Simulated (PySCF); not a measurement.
**TaCl5 (tantalum pentachloride) at 3 levels**

We compute a comparison of 3 runs (HF/def2-SVP, PBE0/def2-SVP, CCSD/def2-SVP) of TaCl5 (tantalum pentachloride). Input form: a Python script.

The calculation is run with PySCF 2.14.0.

## Step 1: The molecule

The species is TaCl5 (6 atoms), meant as a singlet with charge 0. SMILES: `Cl[Ta](Cl)(Cl)(Cl)Cl`. Geometry: relaxed at PBE0-D4/def2-TZVP.

Bond lengths: Cl1–Ta2 2.274 Å, Ta2–Cl3 2.320 Å, Ta2–Cl4 2.320 Å, Ta2–Cl5 2.274 Å, Ta2–Cl6 2.274 Å. Angles: Cl1–Ta2–Cl3 90.0°, Cl1–Ta2–Cl4 90.0°, Cl1–Ta2–Cl5 120.0°, Cl1–Ta2–Cl6 120.0°, Cl3–Ta2–Cl4 180.0°, Cl3–Ta2–Cl5 90.0°, Cl3–Ta2–Cl6 90.0°, Cl4–Ta2–Cl5 90.0°, Cl4–Ta2–Cl6 90.0°, Cl5–Ta2–Cl6 120.0°.

## Step 2: Energy and gradient at HF/def2-SVP (core potential) (run 1)

The input, run.py:

```python
from pyscf import gto, scf

mol = gto.Mole()
mol.atom = '''
Cl    -0.945870    -1.732280     1.129070
Ta    -0.000010     0.000020     0.000000
Cl     0.088620    -1.299730    -1.919800
Cl    -0.088890     1.299790     1.919770
Cl     2.262070     0.225440    -0.048090
Cl    -1.315920     1.506750    -1.080940
'''
mol.basis = 'def2-svp'
mol.max_memory = 1860
mol.ecp = {'Ta': 'def2-svp'}
mol.verbose = 4
mol.build()

calc0 = scf.RHF(mol)
calc0.conv_tol = 1e-10
calc0.kernel()
if not calc0.converged:
    calc0 = calc0.newton().run(calc0.mo_coeff, calc0.mo_occ)

etot = calc0.e_tot
print('Final energy', etot)
grad = calc0.nuc_grad_method().kernel()
calc0.analyze()
```

Launch:

```
$ OMP_NUM_THREADS=1 python run.py
```

Output:

```text
PySCF version 2.14.0

[... 63 lines left out ...]
Final energy -2353.4453884099944
[... 30 lines left out ...]
MO #10  energy= -10.5718878189018  occ= 2
[... 15 lines left out ...]
MO #26  energy= -3.37891709988727  occ= 2
[... 15 lines left out ...]
MO #42  energy= -0.529801412936319 occ= 2
[... 15 lines left out ...]
MO #58  energy= 0.167961953433276  occ= 0
[... 15 lines left out ...]
MO #74  energy= 0.781234438264414  occ= 0
[... 15 lines left out ...]
MO #90  energy= 1.02906579486661   occ= 0
[... 15 lines left out ...]
MO #106 energy= 1.3508966630648    occ= 0
[... 15 lines left out ...]
MO #122 energy= 642.921219401344   occ= 0
[... 131 lines left out ...]
Dipole moment(X, Y, Z, Debye):  0.00039,  0.00016,  0.00005
```

Wall time 52 s (1 thread of Intel Xeon at 2.50GHz (Skylake/Cascade Lake), shared host); peak memory 0.33 GiB.

## Step 3: Energy and gradient at PBE0/def2-SVP (core potential) (run 2)

The input, input.py:

```python
from pyscf import gto, dft

mol = gto.Mole()
mol.atom = '''
Cl    -0.945870    -1.732280     1.129070
Ta    -0.000010     0.000020     0.000000
Cl     0.088620    -1.299730    -1.919800
Cl    -0.088890     1.299790     1.919770
Cl     2.262070     0.225440    -0.048090
Cl    -1.315920     1.506750    -1.080940
'''
mol.ecp = {'Ta': 'def2-svp'}
mol.max_memory = 1860
mol.charge = 0
mol.basis = 'def2-svp'
mol.verbose = 3
mol.build()

mf = dft.RKS(mol)
mf.xc = 'pbe0'
mf.conv_tol = 1e-10
mf.grids.level = 5
mf.kernel()
if not mf.converged:
    mf = mf.newton().run(mf.mo_coeff, mf.mo_occ)

e_tot = mf.e_tot
print('E = %.10f Eh' % e_tot)
grad = mf.nuc_grad_method().kernel()
dip = mf.dip_moment()
pop, q = mf.mulliken_pop()
```

Launch:

```
$ OMP_NUM_THREADS=1 python input.py
```

Output:

```text
converged SCF energy = -2356.83523772033
[... 10 lines left out ...]
Dipole moment(X, Y, Z, Debye):  0.00036,  0.00006, -0.00001
[... 129 lines left out ...]
charge of    5Cl =     -0.14129
```

It took 2 min on 1 thread of Intel Xeon at 2.50GHz (Skylake/Cascade Lake), shared host; peak memory 1.3 GiB.

## Step 4: A single-point energy at CCSD/def2-SVP (core potential) (run 3)

The input, job.py:

```python
# Cl[Ta](Cl)(Cl)(Cl)Cl
from pyscf import gto, cc

mol = gto.M(
    atom='''
Cl    -0.945870    -1.732280     1.129070
Ta    -0.000010     0.000020     0.000000
Cl     0.088620    -1.299730    -1.919800
Cl    -0.088890     1.299790     1.919770
Cl     2.262070     0.225440    -0.048090
Cl    -1.315920     1.506750    -1.080940
''',
    verbose=3,
    basis='def2-svp',
    ecp={'Ta': 'def2-svp'},
    spin=0,
    charge=0,
    max_memory=1860,
)

mf = mol.RHF()
mf.conv_tol = 1e-10
mf.kernel()
if not mf.converged:
    mf = mf.newton().run(mf.mo_coeff, mf.mo_occ)

mycc = cc.CCSD(mf, frozen=25)
mycc.kernel()
etot = mycc.e_tot
print('Final energy', etot)
dip = mf.dip_moment()
pop, q = mf.mulliken_pop()
```

Launch:

```
$ OMP_NUM_THREADS=1 python job.py
```

Output:

```text
converged SCF energy = -2353.44538840999
[... 1 line left out ...]
Final energy -2354.4351986936267
Dipole moment(X, Y, Z, Debye):  0.00039,  0.00016,  0.00005
[... 129 lines left out ...]
charge of    5Cl =     -0.24196
```

Run time: 1.8 min. Hardware: 1 thread of Intel Xeon at 2.50GHz (Skylake/Cascade Lake), shared host; peak memory 1.1 GiB.

## Step 5: All runs side by side

| run | level | integration grid | task | energy (Eh) | dipole moment (D) of the reference | HOMO energy (eV) | LUMO energy (eV) | wall time |
| --- | --- | --- | --- | --- | --- | --- | --- | --- |
| 1 | HF/def2-SVP (core potential) | – | gradient | -2353.445388 | 0.00 | -12.46 | -0.46 | 52 s |
| 2 | PBE0/def2-SVP (core potential) | 5 | gradient | -2356.835238 | 0.00 | -9.22 | -3.75 | 2 min |
| 3 | CCSD/def2-SVP (core potential) | – | energy | -2354.435199 | 0.00 | -12.46 | -0.46 | 1.8 min |

## Step 6: Summary of results

| quantity | value |
| --- | --- |
| run 3: total energy | -2354.43520 Eh |
| run 3: dipole moment (Hartree–Fock density) | 0.00 D |
| run 3: HOMO energy (Hartree–Fock orbitals) | -12.46 eV |
| run 3: LUMO energy (Hartree–Fock orbitals) | -0.46 eV |
| run 3: HOMO–LUMO gap (Hartree–Fock orbitals) | 11.99 eV |
| run 3: correlation energy (25 core orbitals frozen) | -989.8 mEh |
| run 3: T1 diagnostic | 0.018 |

All runs together took 4.6 min, the longest 2 min.
